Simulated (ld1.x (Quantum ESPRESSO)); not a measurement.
**A PAW potential for lutetium, from input to tests**

Task: generate the file, and judge it by its errors in other configurations, its logarithmic derivatives, its ghosts and its cutoff.

The numbers are computed with ld1.x (Quantum ESPRESSO) 7.5 (PBEsol, scalar-relativistic, spin-unpolarised reference atom).

## 1. Settings

The settings as typed:

- element: lutetium (Lu, Z = 71)
- type: PAW
- frozen core: [Kr] 4d10
- valence charge: 25
- reference configuration: 4f14 5s2 5p6 5d1 6s1 6p0 (charge +1)
- partial waves: 5s (bound): rcut 1.50, rcutus 1.90 bohr; 6s (bound): rcut 1.50, rcutus 1.90 bohr; 5p (bound): rcut 1.80, rcutus 1.90 bohr; 6p (bound, empty): rcut 1.80, rcutus 1.90 bohr; 5d (bound): rcut 1.65, rcutus 2.10 bohr; 5d channel at 4.25 Ry: rcut 1.65, rcutus 2.10 bohr; 4f (bound): rcut 1.00, rcutus 1.35 bohr; 4f channel at 2.2 Ry: rcut 1.00, rcutus 1.35 bohr
- local potential: all-electron potential smoothed inside 1.25 bohr (lloc = -1)
- core correction: Bessel-smoothed model core inside 0.70 bohr
- augmentation charge: BESSEL, radius 0.75 bohr

An earlier all-electron run gives the scale for the radii.

All-electron outer shells of the reference configuration (PBEsol, scalar-relativistic, ld1.x):

```csv
shell,level (eV),outermost node (bohr),outermost maximum (bohr)
4p,-364.55,0.25,0.47
4d,-198.50,0.23,0.48
5s,-67.83,0.57,1.04
5p,-38.42,0.61,1.19
4f,-16.38,–,0.47
6s,-10.23,1.41,2.93
5d,-7.90,0.68,1.80
6p,-5.99,1.71,3.81
```

## 2. Generating the potential

File Lu.in:

```
 &input
   title='Lu', zed=71., rel=1, dft='PBESOL', iswitch=3,
   config='[Xe] 4f14 5d1 6s1 6p0',
   nld=4, rlderiv=2.30, eminld=-7.0, emaxld=5.0, deld=0.02
 /
 &inputp
   pseudotype=3, lpaw=.true., tm=.true., lloc=-1, rcloc=1.25,
   nlcc=.true., new_core_ps=.true., rcore=0.70,
   which_augfun='BESSEL', rmatch_augfun=0.75,
   file_pseudopw='Lu.UPF', file_wfcaegen='ae.wfc', file_wfcncgen='nc.wfc', file_beta='beta', file_chi='chi', file_wfcusgen='us.wfc'
 /
8
5S  1  0   2.00   0.00  1.50  1.90  0.0
6S  2  0   1.00   0.00  1.50  1.90  0.0
5P  2  1   6.00   0.00  1.80  1.90  0.0
6P  3  1   0.00   0.00  1.80  1.90  0.0
5D  3  2   1.00   0.00  1.65  2.10  0.0
5D  3  2   0.00   4.25  1.65  2.10  0.0
4F  4  3  14.00   0.00  1.00  1.35  0.0
4F  4  3   0.00   2.20  1.00  1.35  0.0
 &test
   configts(1)='4f14 5s2 5p6 5d1 6s1 6p0'
 /
```

The run is started by

```sh
$ ld1.x < Lu.in > Lu.out
```

The output, Lu.out (without the banner and most projector matrices):

```text
     Program LD1 v.7.5
     --------------------------- All-electron run ----------------------------

     Lu
     scalar relativistic calculation

     atomic number is 71.00
     dft =PBESOL   lsd =0 sic =0 latt =0  beta=0.20 tr2=1.0E-14
     Exchange-correlation= PBESOL
                           (   1   4  10   8   0   0   0)
     mesh =1271 r(mesh) = 100.71756 a.u. xmin = -7.00 dx = 0.01250
     1 Ry =  13.60569312 eV, c = 137.03599908

     n l     nl                  e(Ry)          e(Ha)          e(eV)
     1 0     1S 1( 2.00)     -4647.2540     -2323.6270    -63229.1113
     2 0     2S 1( 2.00)      -791.5038      -395.7519    -10768.9572
     2 1     2P 1( 6.00)      -696.4124      -348.2062     -9475.1738
     3 0     3S 1( 2.00)      -179.7377       -89.8689     -2445.4562
     3 1     3P 1( 6.00)      -151.2082       -75.6041     -2057.2920
     4 0     4S 1( 2.00)       -36.1548       -18.0774      -491.9118
     4 1     4P 1( 6.00)       -26.7936       -13.3968      -364.5450
     3 2     3D 1(10.00)      -116.9579       -58.4789     -1591.2928
     5 0     5S 1( 2.00)        -4.9852        -2.4926       -67.8265
     5 1     5P 1( 6.00)        -2.8238        -1.4119       -38.4193
     4 2     4D 1(10.00)       -14.5892        -7.2946      -198.4956
     4 3     4F 1(14.00)        -1.2041        -0.6021       -16.3827
     5 2     5D 1( 1.00)        -0.5808        -0.2904        -7.9021
     6 0     6S 1( 1.00)        -0.7517        -0.3758       -10.2271
     6 1     6P 1( 0.00)        -0.4401        -0.2200        -5.9873

     final scf error:  8.5E-15 reached in  29 iterations

     Etot =  -29117.226674 Ry,  -14558.613337 Ha, -396160.050714 eV

     Ekin =   31818.038742 Ry,   15909.019371 Ha,  432906.470898 eV
     Encl =  -71732.358781 Ry,  -35866.179391 Ha, -975968.460565 eV
     Eh   =   11388.135939 Ry,    5694.067970 Ha,  154943.482833 eV
     Exc  =    -591.042574 Ry,    -295.521287 Ha,   -8041.543880 eV

     normalization and overlap integrals

     s(1S/1S) =  1.000000  <r> =   0.0193  <r2> =    0.0005  r(max) =   0.0121
     s(2S/2S) =  1.000000  <r> =   0.0818  <r2> =    0.0079  r(max) =   0.0689
     s(2P/2P) =  1.000000  <r> =   0.0729  <r2> =    0.0065  r(max) =   0.0564
     s(3S/3S) =  1.000000  <r> =   0.2127  <r2> =    0.0517  r(max) =   0.1969
     s(3P/3P) =  1.000000  <r> =   0.2124  <r2> =    0.0523  r(max) =   0.1920
     s(4S/4S) =  1.000000  <r> =   0.4780  <r2> =    0.2581  r(max) =   0.4437
     s(4P/4P) =  1.000000  <r> =   0.5080  <r2> =    0.2937  r(max) =   0.4664
     s(3D/3D) =  1.000000  <r> =   0.1925  <r2> =    0.0435  r(max) =   0.1572
     s(5S/5S) =  1.000000  <r> =   1.1710  <r2> =    1.5450  r(max) =   1.0380
     s(5P/5P) =  1.000000  <r> =   1.3929  <r2> =    2.2106  r(max) =   1.1910
     s(4D/4D) =  1.000000  <r> =   0.5477  <r2> =    0.3483  r(max) =   0.4782
     s(4F/4F) =  1.000000  <r> =   0.7238  <r2> =    0.6975  r(max) =   0.4664
     s(5D/5D) =  1.000000  <r> =   2.4913  <r2> =    7.5290  r(max) =   1.7992
     s(6S/6S) =  1.000000  <r> =   3.3439  <r2> =   12.6005  r(max) =   2.9295
     s(6P/6P) =  1.000000  <r> =   4.3886  <r2> =   21.7638  r(max) =   3.8088

     ------------------------ End of All-electron run ------------------------

     --------------------- Generating PAW atomic setup --------------------

      Generating local potential from pseudized AE potential:
      Matching radius rcloc =   1.2500

      Local pseudo, rcloc= 1.237 Estimated cut-off energy=    16.09 Ry

      Computing core charge for nlcc:

       r > 0.70 : true rho core
      Core charge pseudized with two Bessel functions
      Integrated core pseudo-charge :  26.57
      Wfc-us  5S rcutus= 1.891  Estimated cut-off energy=    15.41 Ry
      Wfc-us  6S rcutus= 1.891  Estimated cut-off energy=    31.11 Ry
      Wfc-us  5P rcutus= 1.891  Estimated cut-off energy=    23.17 Ry
      Wfc-us  6P rcutus= 1.891  Estimated cut-off energy=    39.63 Ry
      Wfc-us  5D rcutus= 2.090  Estimated cut-off energy=    25.71 Ry
      Wfc-us  5D rcutus= 2.090  Estimated cut-off energy=    48.76 Ry
      Wfc-us  4F rcutus= 1.367  Estimated cut-off energy=    85.91 Ry
      Wfc-us  4F rcutus= 1.367  Estimated cut-off energy=    73.97 Ry

     Required augmentation: BESSEL   radius:    0.750000
     Suggested rho cutoff for augmentation: 274.84 Ry

     Estimated PAW energy =-1070.448217 Ryd

     The PAW screened D coefficients
    15.16496     8.24523     0.00000     0.00000     0.00000     0.00000
     0.00000     0.00000
     8.24523     4.25358     0.00000     0.00000     0.00000     0.00000
     0.00000     0.00000
     0.00000     0.00000     3.37323     1.39808     0.00000     0.00000
     0.00000     0.00000
     0.00000     0.00000     1.39808     0.52240     0.00000     0.00000
     0.00000     0.00000
     0.00000     0.00000     0.00000     0.00000     0.32786     0.89561
     0.00000     0.00000
     0.00000     0.00000     0.00000     0.00000     0.89561     1.00013
     0.00000     0.00000
     0.00000     0.00000     0.00000     0.00000     0.00000     0.00000
    -2.51804    -0.14912
     0.00000     0.00000     0.00000     0.00000     0.00000     0.00000
    -0.14912     0.62609

     The PAW descreened D coefficients (US)
    -7.45624    -6.01329     0.00000     0.00000     0.00000     0.00000
     0.00000     0.00000
    -6.01329    -3.66124     0.00000     0.00000     0.00000     0.00000
     0.00000     0.00000
     0.00000     0.00000    -1.79771    -1.92415     0.00000     0.00000
     0.00000     0.00000
     0.00000     0.00000    -1.92415    -1.05302     0.00000     0.00000
     0.00000     0.00000
     0.00000     0.00000     0.00000     0.00000     0.18665    -4.06195
     0.00000     0.00000
     0.00000     0.00000     0.00000     0.00000    -4.06195   -13.24819
     0.00000     0.00000
     0.00000     0.00000     0.00000     0.00000     0.00000     0.00000
    24.50063    14.00120
     0.00000     0.00000     0.00000     0.00000     0.00000     0.00000
    14.00120     7.23584

     ------------------- End of pseudopotential generation -------------------

     [... the all-electron block is printed once more ...]


     Computing logarithmic derivative in   2.29582
     Computing logarithmic derivative in   2.29582
     Computing the partial wave expansion
     R is outside the sphere for l=    0 j= 0.00
     R is outside the sphere for l=    0 j= 0.00
     R is outside the sphere for l=    1 j= 0.00
     R is outside the sphere for l=    1 j= 0.00
     R is outside the sphere for l=    2 j= 0.00
     R is outside the sphere for l=    2 j= 0.00
     R is outside the sphere for l=    3 j= 0.00
     R is outside the sphere for l=    3 j= 0.00

     ---------------------- Testing the pseudopotential ----------------------

     Lu
     scalar relativistic calculation

     atomic number is 71.00   valence charge is 25.00
     dft = SLA  PW   PSX  PSC   lsd =0 sic =0 latt =0  beta=0.20 tr2=1.0E-14
     mesh =1271 r(mesh) = 100.71756 xmin = -7.00 dx = 0.01250

     n l     nl             e AE (Ry)        e PS (Ry)    De AE-PS (Ry)
     4 3     4F   1(14.00)       -1.20411       -1.20544        0.00133
     1 0     5S   1( 2.00)       -4.98515       -4.98462       -0.00053
     2 1     5P   1( 6.00)       -2.82377       -2.82368       -0.00009
     3 2     5D   1( 1.00)       -0.58079       -0.58085        0.00006
     2 0     6S   1( 1.00)       -0.75168       -0.75150       -0.00017
     3 1     6P   1( 0.00)       -0.44006       -0.44004       -0.00001

     eps = 9.7E-15  iter = 18

     Etot =  -29117.226674 Ry,  -14558.613337 Ha, -396160.050714 eV
     Etotps = -1070.448129 Ry,    -535.224065 Ha,  -14564.188749 eV

     Ekin =     984.168821 Ry,     492.084411 Ha,   13390.298965 eV
     Encl =   -1980.743787 Ry,    -990.371893 Ha,  -26949.392115 eV
     Ehrt =     517.164757 Ry,     258.582378 Ha,    7036.384973 eV
     Ecxc =    -591.037921 Ry,    -295.518960 Ha,   -8041.480572 eV
     (Ecc =    -112.878843 Ry,     -56.439421 Ha,   -1535.794897 eV)

     ---------------------- End of pseudopotential test ----------------------
```

Run time: 1.8 s. Hardware: 1 thread of Neoverse-V2, shared host. (Generation and the later configuration tests together.)

All-electron and pseudo partial waves u(r) = r·R(r), from the program's wave files:

```csv
r (bohr),5d AE,5d PS
0.105,0.1658,0.0008
0.210,0.0340,0.0066
0.315,-0.1898,0.0215
0.420,-0.2624,0.0486
0.525,-0.2006,0.0892
0.630,-0.0738,0.1429
0.735,0.0698,0.2075
0.840,0.2053,0.2796
0.945,0.3224,0.3545
1.050,0.4186,0.4276
1.155,0.4945,0.4944
1.260,0.5523,0.5514
1.365,0.5946,0.5963
1.470,0.6240,0.6284
1.575,0.6428,0.6484
1.680,0.6530,0.6579
1.785,0.6564,0.6594
1.890,0.6542,0.6554
1.995,0.6477,0.6479
2.100,0.6379,0.6379
2.205,0.6255,0.6255
2.310,0.6111,0.6111
2.415,0.5953,0.5953
2.520,0.5784,0.5784
2.625,0.5607,0.5607
2.730,0.5426,0.5426
```

## 3. Transferability test

File Lu.test.in:

```
 &input
   title='Lu', zed=71., rel=1, dft='PBESOL', iswitch=2,
   config='[Xe] 4f14 5d1 6s1 6p0'
 /
 &test
   file_pseudo='Lu.UPF', nconf=8,
   configts(1)='4f14 5s2 5p6 5d1 6s1 6p0',
   configts(2)='4f14 5s2 5p6 5d1 6s2 6p0',
   configts(3)='4f14 5s2 5p6 5d1 6s0 6p0',
   configts(4)='4f14 5s2 5p6 5d0 6s0 6p0',
   configts(5)='4f14 5s2 5p6 5d1 6s0 6p2',
   configts(6)='4f14 5s2 5p5 5d1 6s2 6p0',
   configts(7)='4f14 5s2 5p6 5d0 6s2 6p1',
   configts(8)='4f14 5s2 5p6 5d1 6s1.5 6p0'
 /
```

The run is started by

```sh
$ ld1.x < Lu.test.in > Lu.test.out
```

Lu.test.out, the pseudopotential blocks:

```text
     ---------------------- Testing the pseudopotential ----------------------

     Lu
     scalar relativistic calculation

     atomic number is 71.00   valence charge is 25.00
     dft =SLA  PW   PSX  PSC   lsd =0 sic =0 latt =0  beta=0.20 tr2=1.0E-14
     mesh =1271 r(mesh) = 100.71756 xmin = -7.00 dx = 0.01250

     n l     nl             e AE (Ry)        e PS (Ry)    De AE-PS (Ry)
     4 3     4F   1(14.00)       -1.20411       -1.20544        0.00133
     1 0     5S   1( 2.00)       -4.98515       -4.98462       -0.00053
     2 1     5P   1( 6.00)       -2.82377       -2.82368       -0.00009
     3 2     5D   1( 1.00)       -0.58079       -0.58085        0.00006
     2 0     6S   1( 1.00)       -0.75168       -0.75150       -0.00017
     3 1     6P   1( 0.00)       -0.44006       -0.44004       -0.00001

     eps = 9.6E-15  iter = 18

     Etot =  -29117.226674 Ry,  -14558.613337 Ha, -396160.050714 eV
     Etotps = -1070.448129 Ry,    -535.224065 Ha,  -14564.188749 eV

     Ekin =     984.168820 Ry,     492.084410 Ha,   13390.298952 eV
     Encl =   -1980.743785 Ry,    -990.371893 Ha,  -26949.392100 eV
     Ehrt =     517.164756 Ry,     258.582378 Ha,    7036.384971 eV
     Ecxc =    -591.037921 Ry,    -295.518960 Ha,   -8041.480572 eV
     (Ecc =    -112.878843 Ry,     -56.439421 Ha,   -1535.794897 eV)

     ---------------------- End of pseudopotential test ----------------------
```

7 tests gave no usable energy difference (4f14 5s2 5p6 5d1 6s2 6p0; 4f14 5s2 5p6 5d1 6s0 6p0; 4f14 5s2 5p6 5d0 6s0 6p0; 4f14 5s2 5p6 5d1 6s0 6p2; others); the test run stopped with "negative rho".

## 4. Does it scatter like the atom?

Taken from the files of the generation run. The phase is arctan(r·u′/u) with u = r·R, unwrapped, with energies in Ry. A pole is an energy at which the radial function vanishes at the test radius. The pseudo phase is shifted by a multiple of π to meet the all-electron one at the reference energy. Levels narrower than the energy grid can be missing from the poles. The last column is the largest difference on the grid between −1 and +1 Ry.

| channel | radius (bohr) | reference (Ry) | poles AE | poles PS | window around the reference with phases within 0.05 rad (Ry) | largest difference near zero (rad) |
| --- | --- | --- | --- | --- | --- | --- |
| s | 2.30 | -0.75 | -4.81, 4.78 | -4.81, -2.85, 4.87 | above -2.8 | 0.005 |
| p | 2.30 | -0.44 | -2.37 | -2.37 | the whole range | 0.000 |
| d | 2.30 | -0.58 | 1.02 | 1.02 | the whole range | 0.000 |
| f | 2.30 | -1.20 | -1.15 | -1.16 | above -1.2 | 0.001 |

Phases (rad) along the scan:

```csv
E (Ry),s AE,s PS,d AE,d PS
-7.00,1.358,4.500,1.395,1.395
-6.48,1.336,4.477,1.387,1.387
-5.96,1.294,4.435,1.377,1.377
-5.44,1.143,4.285,1.366,1.366
-4.92,-1.465,1.677,1.353,1.353
-4.40,-1.705,1.436,1.336,1.337
-3.88,-1.764,1.378,1.315,1.316
-3.36,-1.803,1.338,1.288,1.288
-2.84,-1.843,-1.800,1.248,1.249
-2.32,-1.889,-1.889,1.187,1.188
-1.80,-1.953,-1.952,1.078,1.078
-1.28,-2.048,-2.048,0.821,0.821
-0.76,-2.213,-2.212,-0.023,-0.023
-0.24,-2.545,-2.543,-1.063,-1.063
0.28,-3.210,-3.206,-1.396,-1.395
0.80,-3.899,-3.894,-1.533,-1.532
1.32,-4.251,-4.247,-1.614,-1.613
1.84,-4.423,-4.420,-1.676,-1.675
2.36,-4.522,-4.519,-1.734,-1.733
2.88,-4.586,-4.583,-1.799,-1.798
3.40,-4.632,-4.629,-1.885,-1.885
3.92,-4.667,-4.664,-2.024,-2.024
4.44,-4.696,-4.692,-2.304,-2.303
4.96,-4.721,-4.716,-2.968,-2.964
```

## 5. Plane-wave convergence, by spherical Bessel functions

This step uses the generator's waves and projectors in a separate script. Basis: spherical Bessel functions vanishing at 20 bohr, q² up to the cutoff; potential fixed at the reference.

All-electron valence levels (Ry): 5s -4.9851, 6s -0.7517, 5p -2.8238, 6p -0.4401, 5d -0.5808, 4f -1.2041. The lowest levels of each channel (Ry) by cutoff; the last column sums, over occupied levels, occupation times the distance from the level at 400 Ry. A positive value at high cutoff is not a bound level.

```csv
cutoff (Ry),s #1,s #2,s #3,p #1,p #2,d #1,f #1,Σ f·Δε (mRy)
8,-4.9176,-0.7152,-0.2121,-2.5705,-0.4004,-0.4984,-0.0701,17649.9
15,-4.9830,-0.7435,-0.2190,-2.8074,-0.4317,-0.5703,-0.0702,15996.9
21,-4.9849,-0.7502,-0.2206,-2.8222,-0.4370,-0.5801,-0.0702,15887.7
35,-4.9852,-0.7517,-0.2209,-2.8236,-0.4401,-0.5807,-0.1016,15436.0
45,-4.9852,-0.9481,-0.7516,-2.8238,-0.4401,-0.5808,-0.9936,2948.6
60,-4.9852,-2.5036,-0.7517,-2.8238,-0.4401,-0.5808,-1.1847,271.5
80,-4.9852,-2.7902,-0.7517,-2.8238,-0.4401,-0.5808,-1.2029,17.4
100,-4.9852,-2.8418,-0.7517,-2.8238,-0.4401,-0.5808,-1.2035,8.7
110,-4.9852,-2.8485,-0.7517,-2.8238,-0.4401,-0.5808,-1.2039,3.8
140,-4.9852,-2.8526,-0.7517,-2.8238,-0.4401,-0.5808,-1.2040,1.8
160,-4.9852,-2.8526,-0.7517,-2.8238,-0.4401,-0.5808,-1.2041,0.8
200,-4.9852,-2.8527,-0.7517,-2.8238,-0.4401,-0.5808,-1.2041,0.4
400,-4.9852,-2.8527,-0.7517,-2.8238,-0.4401,-0.5808,-1.2041,0.0
```

The sum stays within 10 mRy from 100 Ry and within 1 mRy from 160 Ry. The sum leaves out empty levels, which can need more. Ghost test: ghost state, bound below the all-electron valence or empty levels of the same l: s at -38.8 eV.

## 6. What came out

```
                                                quantity                        value
               cutoffs for 10 and 1 mRy, occupied levels            100 Ry and 160 Ry
                                            bound ghosts               s at -38.81 eV
                       largest miss of a reference level                  18 meV (4f)
                                     configuration tests  no usable energy difference
largest phase difference near zero energy, channels read                    0.005 rad
         lowest eigenvalue of the overlap (Bessel basis)                    0.008 (d)
```

**Reading.** A bound ghost (s) makes it unfit for use: electrons can fall into a state that the atom doesn't have. The overlap operator is nearly singular (0.008). The test run broke off, so later configurations gave nothing; no test gave an energy difference. It counts as hard, with 100 Ry needed at the looser tolerance. The slowest occupied level is 4f: taken alone it needs 100 Ry to come within 1 mRy, against 25 Ry for 6s. Near zero energy the phases of the channels with partial waves agree within 0.005 rad. The pseudo curves have a pole with no partner nearby in the atom's: s at -2.85 Ry.
